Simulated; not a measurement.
# BaHfAg: one candidate of a structure search

The task: take a trial cell of BaHfAg to zero force and stress.

Computed with an electronic-structure code (DFT PBE, scalar-relativistic, plane waves, PAW, unless a step's input says otherwise).

**1. The system as given**

Symmetry: P4/mmm, No. 123, tetragonal system. The conventional cell has a = 3.657 Å, b = 3.657 Å, c = 5.137 Å, α = 90.00°, β = 90.00°, γ = 90.00°. Ba (site symmetry 4/mmm) has 2 Hf at 2.57 Å and 4 Ag at 2.59 Å as nearest neighbours. Hf (site symmetry 4/mmm) is surrounded by 2 Ba at 2.57 Å. Around Ag (site symmetry 4/mmm) lie 4 Ba at 2.59 Å.

As a file:

```xyz
3
Lattice="3.6569 0.0000 0.0000 0.0000 3.6569 0.0000 0.0000 0.0000 5.1369" Properties=species:S:1:pos:R:3 pbc="T T T"
Ba    1.8285    1.8285    0.0000
Hf    1.8285    1.8285    2.5685
Ag    0.0000    0.0000    0.0000
```

The cell is invented: species swapped into a database cell of LiHPd (P4/mmm, No. 123), with Hf on the Li sites, Ba on the H sites and Ag on the Pd sites. Lengths come from tabulated atomic sizes and are only a guess.

**2. Probe: one point on a coarse mesh**

input.yaml

```yaml
crystal:
  lattice:
    - [3.65693918, 0.0, 0.0]
    - [0.0, 3.65693918, 0.0]
    - [0.0, 0.0, 5.13690075]
  atoms:
    - { symbol: Ba, position: [0.5, 0.5, 0.0] }
    - { symbol: Hf, position: [0.5, 0.5, 0.5] }
    - { symbol: Ag, position: [0.0, 0.0, 0.0] }
basis:
  ecutwfc: 420
kpoints:
  mp_grid: { grid: [6, 6, 4] }
hamiltonian:
  xc: pbe
scf:
  occupations: { method: gaussian, width: 0.1 }
  lower_state_search: "off"
output:
  forces: true
  stress: true
  eigenvalues: true
```

Command:

```bash
dft run input.yaml --threads 1 --pin off --max-ram 2048MiB --backend cpu --events-out ev --progress --plain --runs-dir out
```

Log (excerpt; [...] marks lines left out):

```text
[...]
SCF converged after 9 iterations
Free energy (F): -29253.552578 eV
[...]
E sigma→0 (E₀):  -29253.542238 eV
Entropy (-TS):   -0.020680 eV (-6.893 meV/atom)
Fermi energy:    16.883385 eV
[...]
--- Forces (eV/Å), atoms counted from 1 ---
  atom   1  Ba    -0.00000000    -0.00000000    -0.00000000
  atom   2  Hf     0.00000000    -0.00000000    -0.00000000
  atom   3  Ag    -0.00000000     0.00000000     0.00000000
[...]
--- Stress (GPa, compression-positive) ---
       33.302459      -0.000000      -0.000000
       -0.000000      33.302459       0.000000
       -0.000000       0.000000      29.784562
  P = ⅓ Tr σ = 32.1298 GPa (321.298 kbar)
--- Band table (eV; the first three rows and the last of 30) ---
[...]
```

It took 6 s on 1 thread of Arm Neoverse V1, shared host; peak memory 0.38 GiB.

The probe gives pressure 32.1 GPa, largest force 0.00 eV/Å, gap on this mesh none (metal). A guess like this is first relaxed loosely on the coarse mesh.

**3. Rough relaxation on the coarse mesh**

Changes to input.yaml since step 2:

```diff
@@ -22 +22,6 @@
   eigenvalues: true
+relax:
+  adjacent_minimum: "off"
+  f_tol: 0.04
+  max_steps: 70
+  cell: { stress_tol: 0.4 }
```

Command:

```bash
dft run input.yaml --threads 1 --pin off --max-ram 2048MiB --backend cpu --events-out ev --progress --plain --runs-dir out
```

Log:

```text
Warning: RAYON_NUM_THREADS=1 ignored (pool sized by the plan → 1); use --threads N
Engine: dft, aarch64-unknown-linux-gnu
Pseudopotentials: kind: paw
Pseudopotential: Ba, paw, valence charge 10, recommended cutoff 420 eV (normal), Ba.paw
Pseudopotential: Hf, paw, valence charge 26, recommended cutoff 420 eV (normal), Hf.paw
Pseudopotential: Ag, paw, valence charge 19, recommended cutoff 420 eV (normal), Ag.paw
Functional definition: PBE
  parameter kappa = 0.804
  parameter beta = 0.06672455060314922
  exchange = pbe_x(kappa = kappa, mu = beta*pi^2/3)
  correlation = pbe_c(beta = beta)
Crystal: 3 atoms, lattice volume = 68.697 Å³
Basis set: ecut = 420 eV, 1321 PW (Γ), exchange–correlation on 50×50×72 points (8 copies of the dense FFT grid, shifted against one another)
Bands: 33, of which v1, the nominal top of the filled ones, is band 28 counted from 1 (27 counted from 0)
Symmetry: 16 space group operations
Space group: P4/mmm (ITA 123), of the structure as read, at distance tolerance 4.1e-5 Å
k-points: 30 of 144
Non-local potential: Ba, projectors of the file, l = 0: 3, l = 1: 2, l = 2: 2, l = 3: 2
Non-local potential: Hf, projectors of the file, l = 0: 3, l = 1: 2, l = 2: 2, l = 3: 3
Non-local potential: Ag, projectors of the file, l = 0: 3, l = 1: 2, l = 2: 2, l = 3: 1
PAW form: soft (Blöchl's): semilocal exchange-correlation on the pseudo side does not see the compensation charge
PAW one-centre angular grid: Ba, 194 points (default); XC on 64 Gauss nodes
PAW one-centre angular grid: Hf, 590 points (default); XC on 64 Gauss nodes
PAW one-centre angular grid: Ag, 590 points (default); XC on 64 Gauss nodes
Initial density: superposition of atomic densities (neutral atoms: chi_scale 0, normalization atom), corrected by the library's trained network
Initial wavefunctions: pseudopotential atomic-orbital guess
Functional: x = pbe(κ = 0.804, μ = 0.2195149727645171), c = pbe(β = 0.06672455060314922)
SCF iter   1: F=—  HF=-29253.633937 eV  |F-HF|=—  |Δ(HF+E_count)|=         —  Δρ=1.55e-2  dr2=3.71e-1  ethr=1.77e-3  ⟨swp⟩=7.4  Hψ=4476  notcnv=0
preconditioner: auto → Kerker (q_TF=auto, 2.629 Å⁻¹)  [metal: Δε(μ)=0.010 eV  Ē_g=10.947 eV  σ=0.100 eV  W_gap=0.05  n_scr=20 (ndim 8)  ℏωp=27.3 eV  f_vac=0.000  D(μ)=4.44/eV (n_scr^D=36)]
SCF iter   2: F=—  HF=-29253.570138 eV  |F-HF|=—  |Δ(HF+E_count)|=   6.38e-2  Δρ=7.29e-3  dr2=6.69e-2  ethr=6.74e-4  ⟨swp⟩=2.7  Hψ=1879  notcnv=0  defer=20
SCF iter   3: F=—  HF=-29253.556039 eV  |F-HF|=—  |Δ(HF+E_count)|=   1.41e-2  Δρ=2.68e-3  dr2=7.78e-3  ethr=1.22e-4  ⟨swp⟩=2.1  Hψ=1714  notcnv=0  defer=20
SCF iter   4: F=—  HF=-29253.552221 eV  |F-HF|=—  |Δ(HF+E_count)|=   3.82e-3  Δρ=1.10e-3  dr2=6.37e-4  ethr=1.41e-5  ⟨swp⟩=2.0  Hψ=1782  notcnv=0  defer=20
SCF iter   5: F=—  HF=-29253.552652 eV  |F-HF|=—  |Δ(HF+E_count)|=   4.30e-4  Δρ=5.20e-4  dr2=1.52e-4  ethr=1.16e-6  ⟨swp⟩=2.2  Hψ=1765  notcnv=0  defer=20
SCF iter   6: F=—  HF=-29253.552607 eV  |F-HF|=—  |Δ(HF+E_count)|=   4.46e-5  Δρ=1.41e-4  dr2=1.35e-5  ethr=2.77e-7  ⟨swp⟩=2.0  Hψ=1761  notcnv=0  defer=20
SCF iter   7: F=—  HF=-29253.552578 eV  |F-HF|=—  |Δ(HF+E_count)|=   2.87e-5  Δρ=5.68e-5  dr2=3.55e-6  ethr=2.46e-8  ⟨swp⟩=2.6  Hψ=1816  notcnv=0  defer=20
SCF iter   8: F=—  HF=-29253.552578 eV  |F-HF|=—  |Δ(HF+E_count)|=   1.45e-7  Δρ=1.69e-5  dr2=3.96e-7  ethr=6.46e-9  ⟨swp⟩=2.0  Hψ=1742  notcnv=0  defer=20
SCF iter   9: F=-29253.552578 eV  HF=-29253.552578 eV  |F-HF|=4.80e-8  |Δ(HF+E_count)|=   1.57e-8  Δρ=5.79e-6  dr2=5.96e-8  ethr=1.82e-10  ⟨swp⟩=8.9  Hψ=4583  notcnv=0
SCF 1 converged in 9 iterations: F = -29253.552578 eV  dr2 = 5.96e-8
relax step   1: F+E_penalty+E_count = -29253.55257831 eV  Δ(F+E_penalty+E_count) = +0.000e0 eV  max|allowed force component| = 6.470e-28 eV/Å  Δτ_max = 0.0000 Å  P = +32.130 GPa  Ω = 68.697 Å³  (9 SCF iters, dr2 threshold 1.00e-7 eV, accepted)
Crystal: 3 atoms, lattice volume = 78.809 Å³
Basis set: ecut = 420 eV, 1521 PW (Γ), exchange–correlation on 50×50×72 points (8 copies of the dense FFT grid, shifted against one another)
Initial density: handed on by an earlier stage of this run
Initial wavefunctions: those handed on with the density
iter 1 solved again at ethr=1.32e-3 eV; its pass at ethr=3.10e-3 eV (dr2=7.25e-1 eV) is discarded
SCF iter   1: F=—  HF=-29255.211038 eV  |F-HF|=—  |Δ(HF+E_count)|=         —  Δρ=1.93e-2  dr2=7.28e-1  ethr=1.32e-3  ⟨swp⟩=1.7  Hψ=6025  notcnv=0
preconditioner: auto → Kerker (q_TF=auto, 2.570 Å⁻¹)  [metal: Δε(μ)=0.027 eV  Ē_g=10.781 eV  σ=0.100 eV  W_gap=0.15  n_scr=20 (ndim 8)  ℏωp=25.4 eV  f_vac=0.003  D(μ)=2.97/eV (n_scr^D=28)]
SCF iter   2: F=—  HF=-29255.078388 eV  |F-HF|=—  |Δ(HF+E_count)|=   1.33e-1  Δρ=8.58e-3  dr2=1.28e-1  ethr=1.32e-3  ⟨swp⟩=2.8  Hψ=1907  notcnv=0
SCF iter   3: F=—  HF=-29255.049032 eV  |F-HF|=—  |Δ(HF+E_count)|=   2.94e-2  Δρ=3.10e-3  dr2=1.39e-2  ethr=2.32e-4  ⟨swp⟩=2.1  Hψ=1807  notcnv=0  defer=5
SCF iter   4: F=—  HF=-29255.046451 eV  |F-HF|=—  |Δ(HF+E_count)|=   2.58e-3  Δρ=1.53e-3  dr2=2.97e-3  ethr=2.53e-5  ⟨swp⟩=2.0  Hψ=1797  notcnv=0  defer=5
SCF iter   5: F=—  HF=-29255.045482 eV  |F-HF|=—  |Δ(HF+E_count)|=   9.69e-4  Δρ=7.05e-4  dr2=7.23e-4  ethr=5.39e-6  ⟨swp⟩=2.3  Hψ=1761  notcnv=0  defer=5
SCF iter   6: F=—  HF=-29255.045344 eV  |F-HF|=—  |Δ(HF+E_count)|=   1.37e-4  Δρ=2.55e-4  dr2=1.15e-4  ethr=1.31e-6  ⟨swp⟩=2.0  Hψ=1589  notcnv=0  defer=5
SCF iter   7: F=—  HF=-29255.045273 eV  |F-HF|=—  |Δ(HF+E_count)|=   7.19e-5  Δρ=8.49e-5  dr2=9.94e-6  ethr=2.09e-7  ⟨swp⟩=2.2  Hψ=1774  notcnv=0  defer=5
SCF iter   8: F=—  HF=-29255.045272 eV  |F-HF|=—  |Δ(HF+E_count)|=   2.93e-7  Δρ=2.91e-5  dr2=7.16e-7  ethr=1.81e-8  ⟨swp⟩=2.8  Hψ=1805  notcnv=0  defer=5
SCF iter   9: F=-29255.045272 eV  HF=-29255.045272 eV  |F-HF|=6.06e-9  |Δ(HF+E_count)|=   4.11e-8  Δρ=1.14e-5  dr2=9.11e-8  ethr=5.45e-10  ⟨swp⟩=9.7  Hψ=5592  notcnv=0
SCF 2 converged in 9 iterations: F = -29255.045272 eV  dr2 = 9.11e-8
relax step   2: F+E_penalty+E_count = -29255.04527225 eV  Δ(F+E_penalty+E_count) = -1.493e0 eV  max|allowed force component| = 1.657e-29 eV/Å  Δτ_max = 0.0000 Å  P = +17.151 GPa  Ω = 78.809 Å³  energy of the carried Pulay correction = -2.079e-3 eV  (9 SCF iters, dr2 threshold 3.00e-7 eV, accepted)
Crystal: 3 atoms, lattice volume = 86.794 Å³
Basis set: ecut = 420 eV, 1715 PW (Γ), exchange–correlation on 50×50×72 points (8 copies of the dense FFT grid, shifted against one another)
iter 1 solved again at ethr=6.25e-4 eV; its pass at ethr=3.10e-3 eV (dr2=3.44e-1 eV) is discarded
SCF iter   1: F=—  HF=-29255.843376 eV  |F-HF|=—  |Δ(HF+E_count)|=         —  Δρ=1.23e-2  dr2=3.47e-1  ethr=6.25e-4  ⟨swp⟩=1.9  Hψ=6229  notcnv=0
preconditioner: auto → Kerker (q_TF=auto, 2.529 Å⁻¹)  [metal: Δε(μ)=0.011 eV  Ē_g=10.526 eV  σ=0.100 eV  W_gap=0.06  n_scr=28 (ndim 8)  ℏωp=24.2 eV  f_vac=0.006  D(μ)=4.02/eV (n_scr^D=36)]
SCF iter   2: F=—  HF=-29255.781912 eV  |F-HF|=—  |Δ(HF+E_count)|=   6.15e-2  Δρ=5.40e-3  dr2=5.86e-2  ethr=6.25e-4  ⟨swp⟩=2.8  Hψ=1789  notcnv=0
SCF iter   3: F=—  HF=-29255.769448 eV  |F-HF|=—  |Δ(HF+E_count)|=   1.25e-2  Δρ=2.11e-3  dr2=7.45e-3  ethr=1.07e-4  ⟨swp⟩=2.0  Hψ=1564  notcnv=0  defer=2
SCF iter   4: F=—  HF=-29255.768191 eV  |F-HF|=—  |Δ(HF+E_count)|=   1.26e-3  Δρ=1.02e-3  dr2=1.34e-3  ethr=1.35e-5  ⟨swp⟩=2.0  Hψ=1742  notcnv=0  defer=2
SCF iter   5: F=—  HF=-29255.767832 eV  |F-HF|=—  |Δ(HF+E_count)|=   3.58e-4  Δρ=4.49e-4  dr2=2.84e-4  ethr=2.44e-6  ⟨swp⟩=2.2  Hψ=1749  notcnv=0  defer=2
SCF iter   6: F=—  HF=-29255.767725 eV  |F-HF|=—  |Δ(HF+E_count)|=   1.08e-4  Δρ=1.64e-4  dr2=4.84e-5  ethr=5.17e-7  ⟨swp⟩=2.0  Hψ=1545  notcnv=0  defer=2
SCF iter   7: F=—  HF=-29255.767724 eV  |F-HF|=—  |Δ(HF+E_count)|=   3.10e-7  Δρ=6.54e-5  dr2=6.72e-6  ethr=8.80e-8  ⟨swp⟩=2.6  Hψ=1800  notcnv=0  defer=2
SCF iter   8: F=—  HF=-29255.767723 eV  |F-HF|=—  |Δ(HF+E_count)|=   8.06e-7  Δρ=2.50e-5  dr2=8.65e-7  ethr=1.22e-8  ⟨swp⟩=2.6  Hψ=1827  notcnv=0  defer=2
SCF iter   9: F=-29255.767723 eV  HF=-29255.767723 eV  |F-HF|=3.72e-8  |Δ(HF+E_count)|=   2.14e-8  Δρ=1.14e-5  dr2=1.31e-7  ethr=5.45e-10  ⟨swp⟩=9.2  Hψ=5588  notcnv=0
SCF 3 converged in 9 iterations: F = -29255.767723 eV  dr2 = 1.31e-7
relax step   3: F+E_penalty+E_count = -29255.76772346 eV  Δ(F+E_penalty+E_count) = -7.225e-1 eV  max|allowed force component| = 2.222e-29 eV/Å  Δτ_max = 0.0000 Å  P = +10.743 GPa  Ω = 86.794 Å³  energy of the carried Pulay correction = -3.536e-3 eV  (9 SCF iters, dr2 threshold 3.00e-7 eV, accepted)
[... 15 lines left out ...]
relax step   4: F+E_penalty+E_count = -29256.21856382 eV  Δ(F+E_penalty+E_count) = -4.508e-1 eV  max|allowed force component| = 3.879e-30 eV/Å  Δτ_max = 0.0000 Å  P = +5.608 GPa  Ω = 95.264 Å³  energy of the carried Pulay correction = -4.929e-3 eV  (9 SCF iters, dr2 threshold 3.00e-7 eV, accepted)
[... 12 lines left out ...]
relax step   5: F+E_penalty+E_count = -29256.41344238 eV  Δ(F+E_penalty+E_count) = -1.949e-1 eV  max|allowed force component| = 1.735e-29 eV/Å  Δτ_max = 0.0000 Å  P = +1.428 GPa  Ω = 103.709 Å³  energy of the carried Pulay correction = -6.187e-3 eV  (7 SCF iters, dr2 threshold 3.00e-7 eV, accepted)
[... 12 lines left out ...]
relax step   6: F+E_penalty+E_count = -29256.42735506 eV  Δ(F+E_penalty+E_count) = -1.391e-2 eV  max|allowed force component| = 1.683e-29 eV/Å  Δτ_max = 0.0000 Å  P = +0.025 GPa  Ω = 106.874 Å³  energy of the carried Pulay correction = -6.628e-3 eV  (7 SCF iters, dr2 threshold 3.00e-7 eV, accepted)
[... 14 lines left out ...]
relax step   7: F+E_penalty+E_count = -29256.54742308 eV  Δ(F+E_penalty+E_count) = -1.201e-1 eV  max|allowed force component| = 8.283e-30 eV/Å  Δτ_max = 0.0000 Å  P = +2.130 GPa  Ω = 106.874 Å³  stress off target by 3.03e0 GPa  SCF on the basis re-selected at this cell (its energy is not comparable with the rows above)  (9 SCF iters)
[... 14 lines left out ...]
relax step   8: F+E_penalty+E_count = -29256.60021422 eV  Δ(F+E_penalty+E_count) = -5.279e-2 eV  max|allowed force component| = 5.522e-30 eV/Å  Δτ_max = 0.0000 Å  P = +1.046 GPa  Ω = 111.912 Å³  energy of the carried Pulay correction = -6.229e-4 eV  (8 SCF iters, dr2 threshold 3.00e-7 eV, accepted)
[... 13 lines left out ...]
relax step   9: F+E_penalty+E_count = -29256.62236836 eV  Δ(F+E_penalty+E_count) = -2.215e-2 eV  max|allowed force component| = 4.273e-30 eV/Å  Δτ_max = 0.0000 Å  P = +0.119 GPa  Ω = 117.401 Å³  energy of the carried Pulay correction = -1.346e-3 eV  (8 SCF iters, dr2 threshold 3.00e-7 eV, accepted)
iter 1 solved again at ethr=2.98e-7 eV; its pass at ethr=3.10e-3 eV (dr2=1.64e-4 eV) is discarded
SCF iter   1: F=—  HF=-29256.623207 eV  |F-HF|=—  |Δ(HF+E_count)|=         —  Δρ=1.49e-4  dr2=3.18e-6  ethr=2.98e-7  ⟨swp⟩=3.9  Hψ=7022  notcnv=0
preconditioner: auto → LDOS  [metal: Δε(μ)=0.016 eV  Ē_g=9.931 eV  σ=0.100 eV  W_gap=0.09  n_scr=28 (ndim 8)  ℏωp=20.8 eV  f_vac=0.018  D(μ)=5.86/eV (n_scr^D=50)  β→1.0]
SCF iter   2: F=—  HF=-29256.623366 eV  |F-HF|=—  |Δ(HF+E_count)|=   1.59e-4  Δρ=6.41e-5  dr2=4.29e-6  ethr=5.77e-9  ⟨swp⟩=3.0  Hψ=2121  notcnv=0
SCF iter   3: F=—  HF=-29256.623362 eV  |F-HF|=—  |Δ(HF+E_count)|=   4.27e-6  Δρ=1.35e-5  dr2=2.51e-7  ethr=5.77e-9  ⟨swp⟩=2.3  Hψ=1823  notcnv=0
SCF iter   4: F=—  HF=-29256.623362 eV  |F-HF|=—  |Δ(HF+E_count)|=   1.41e-7  Δρ=3.33e-6  dr2=1.26e-8  ethr=4.56e-10  ⟨swp⟩=2.0  Hψ=1808  notcnv=0
SCF iter   5: F=—  HF=-29256.623362 eV  |F-HF|=—  |Δ(HF+E_count)|=  8.80e-10  Δρ=1.59e-6  dr2=2.44e-9  ethr=2.29e-11  ⟨swp⟩=2.0  Hψ=1763  notcnv=0
SCF iter   6: F=-29256.623362 eV  HF=-29256.623362 eV  |F-HF|=1.60e-10  |Δ(HF+E_count)|=  3.57e-10  Δρ=5.52e-7  dr2=3.16e-10  ethr=3.49e-12  ⟨swp⟩=5.4  Hψ=3820  notcnv=0
SCF 10 converged in 6 iterations: F = -29256.623362 eV  dr2 = 3.16e-10
relax step  10: F+E_penalty+E_count = -29256.62336171 eV  Δ(F+E_penalty+E_count) = -9.933e-4 eV  max|allowed force component| = 4.996e-30 eV/Å  Δτ_max = 0.0000 Å  P = +0.108 GPa  Ω = 117.401 Å³  stress off target by 3.18e-1 GPa  SCF on the basis re-selected at this cell (its energy is not comparable with the rows above)  (6 SCF iters)
basis re-selected at this cell: Δ(F+E_penalty+E_count) = -9.933e-4 eV, ΔP = -0.010 GPa vs the last step (what re-selecting the basis moved, of the pressure what is left beyond the Pulay correction that the steps carried, after the strain that the cell walked since its last selection, with what the two solves' SCF thresholds leave and, on support functions, any second-order correction that the steps lacked; it is no measure of the basis error at this ecutwfc). This SCF's stress stands 3.18e-1 GPa from its target on what of the cell is left free (relax.cell.stress_tol is 4.00e-1 GPa) and its largest allowed force component is 5.00e-30 eV/Å (relax.f_tol is 4.00e-2 eV/Å): within both
SCF converged after 6 iterations
Free energy (F): -29256.623362 eV
Harris-Foulkes:  -29256.623362 eV  (|F-HF|=1.60e-10)
Internal energy: -29256.594064 eV  (E = F + TS)
E sigma→0 (E₀):  -29256.608713 eV
Entropy (-TS):   -0.029298 eV (-9.766 meV/atom)
Fermi energy:    8.672500 eV
--- Per-component energies (eV) ---
  E_band       = -744.977021
  E_kinetic    = 1117.668837
  E_local      = -10991.501131  (includes V_loc(G=0)·N_el)
  E_nonlocal   = -1107.848814
  E_hartree    = 4946.433854
  E_xc         = -649.068684
  E_vxc        = -631.317211  (∫ρ·V_xc dr)
  E_paw        = -16055.206596  (= ΣΔE_a)
  E_vpaw       = 975.154565  (= ΣTr[D̂ρ^β])
  E_aug_tail   = 0.000307  (compensation charges beyond the density's cutoff)
  E_ewald      = -6517.071837
  E_smearing   = -0.029298  (= −TS)
  E_closure    = 0.000000  (closes the sum)
  Σ components = -29256.623362   (vs F -29256.623362, Δ=0.00e0)
--- Forces (eV/Å), atoms counted from 1 ---
  atom   1  Ba    -0.00000000     0.00000000     0.00000000
  atom   2  Hf     0.00000000    -0.00000000     0.00000000
  atom   3  Ag     0.00000000     0.00000000     0.00000000
  max |Σ_I F_I| component: 5.52e-30 eV/Å
--- Stress (GPa, compression-positive) ---
        0.003179      -0.000000       0.000000
       -0.000000       0.003179       0.000000
        0.000000       0.000000       0.318424
  P = ⅓ Tr σ = 0.1083 GPa (1.083 kbar)
--- Band table (eV; the first three rows and the last of 30) ---
  k-point 0: bands = ["-83.6590", "-55.0049", "-47.2287", "-47.2287", "-46.9660", "-23.5873", "-23.5873", "-23.5089", "-19.0707", "-4.9973", "-4.9973", "-4.9965", "-4.9863", "-4.9691", "-4.9616", "-4.9616", "-4.4077", "-4.2743", "-4.2743", "3.2941", "3.3785", "3.9163", "4.0749", "4.0749", "4.5387", "7.0735", "8.2801", "8.4821", "9.2675", "9.2675", "9.6559", "10.3422", "11.0883"]
  k-point 1: bands = ["-83.6590", "-55.0049", "-47.2287", "-47.2287", "-46.9660", "-23.5873", "-23.5873", "-23.5107", "-19.0647", "-4.9972", "-4.9972", "-4.9965", "-4.9735", "-4.9691", "-4.9605", "-4.9605", "-4.4845", "-4.2774", "-4.2774", "3.2957", "3.3788", "3.9210", "4.0770", "4.0770", "4.8679", "6.6489", "8.4948", "8.5006", "9.4470", "9.4470", "10.2947", "10.3421", "10.9596"]
  k-point 2: bands = ["-83.6590", "-55.0049", "-47.2287", "-47.2287", "-46.9660", "-23.5873", "-23.5873", "-23.5126", "-19.0587", "-4.9971", "-4.9971", "-4.9965", "-4.9692", "-4.9593", "-4.9593", "-4.9563", "-4.5641", "-4.2805", "-4.2805", "3.2972", "3.3790", "3.9238", "4.0790", "4.0790", "5.6231", "5.7334", "8.5199", "9.6508", "9.6764", "9.6764", "9.9816", "10.3419", "10.8408"]
  k-point 29: bands = ["-83.6590", "-55.0045", "-47.2291", "-47.2291", "-46.9660", "-23.5990", "-23.5990", "-23.5104", "-19.0026", "-4.9971", "-4.9969", "-4.9969", "-4.9675", "-4.9610", "-4.9610", "-4.9553", "-4.6702", "-4.6702", "-4.4551", "3.6348", "3.9138", "3.9138", "3.9295", "4.0318", "6.6235", "8.3571", "8.8142", "8.8142", "9.3590", "9.5148", "9.5148", "10.6620", "10.7018"]
--- Relaxed structure (8 steps of the walk, 8 accepted, 2 SCFs on fresh bases) ---
  F+E_penalty+E_count = -29256.62336171 eV   max|allowed force component| = 4.996e-30 eV/Å   (the final SCF, on the basis selected at the relaxed cell)
  cell:  # Å, volume = 117.4010 Å³
    - [4.260067862712041, -6.206946648312638e-34, 3.2821581519107736e-33]
    - [-2.767599587775765e-34, 4.260067862712041, -1.784161287653503e-33]
    - [7.454466541998494e-34, -2.5062105234870884e-33, 6.469021423766261]
  atoms:
    - { symbol: Ba, position: [0.5, 0.5, 7.810845967399197e-36] }
    - { symbol: Hf, position: [0.5, 0.5, 0.5] }
    - { symbol: Ag, position: [-2.7958950159917407e-34, -6.033047049089529e-35, -1.093518435435888e-35] }
```

Wall time 79 s (1 thread of Arm Neoverse V1, shared host); peak memory 0.45 GiB.

The steps of the relaxation:

| step | energy from step 1 (eV/cell) | largest force component (eV/Å) | pressure (GPa) | volume (Å³) |
| --- | --- | --- | --- | --- |
| 1 | 0.0000 | 0.0000 | 32.13 | 68.70 |
| 2 | -1.4927 | 0.0000 | 17.15 | 78.81 |
| 3 | -2.2151 | 0.0000 | 10.74 | 86.79 |
| 4 | -2.6660 | 0.0000 | 5.61 | 95.26 |
| 5 | -2.8609 | 0.0000 | 1.43 | 103.71 |
| 6 | -2.8748 | 0.0000 | 0.02 | 106.87 |
| 7 | -2.9948 | 0.0000 | 2.13 | 106.87 |
| 8 | -3.0476 | 0.0000 | 1.05 | 111.91 |
| 9 | -3.0698 | 0.0000 | 0.12 | 117.40 |
| 10 | -3.0708 | 0.0000 | 0.11 | 117.40 |

Step 1 is the start. Steps 7, 10 each repeat the geometry before them on a plane-wave basis chosen anew, so the energy can jump there without any move.

|  | before | after | change |
| --- | --- | --- | --- |
| a (Å) | 3.657 | 4.260 | +16.5 % |
| b (Å) | 3.657 | 4.260 | +16.5 % |
| c (Å) | 5.137 | 6.469 | +25.9 % |
| volume (Å³/atom) | 22.90 | 39.13 | +70.9 % |
| shortest distance (Å) | 2.568 | 3.012 | +17.3 % |
| space group (0.01 Å) | P4/mmm | P4/mmm | same |

The run keeps the 16 symmetry operations of the start, so it could not have lowered the symmetry.

(Continued in part 2 of 2.)
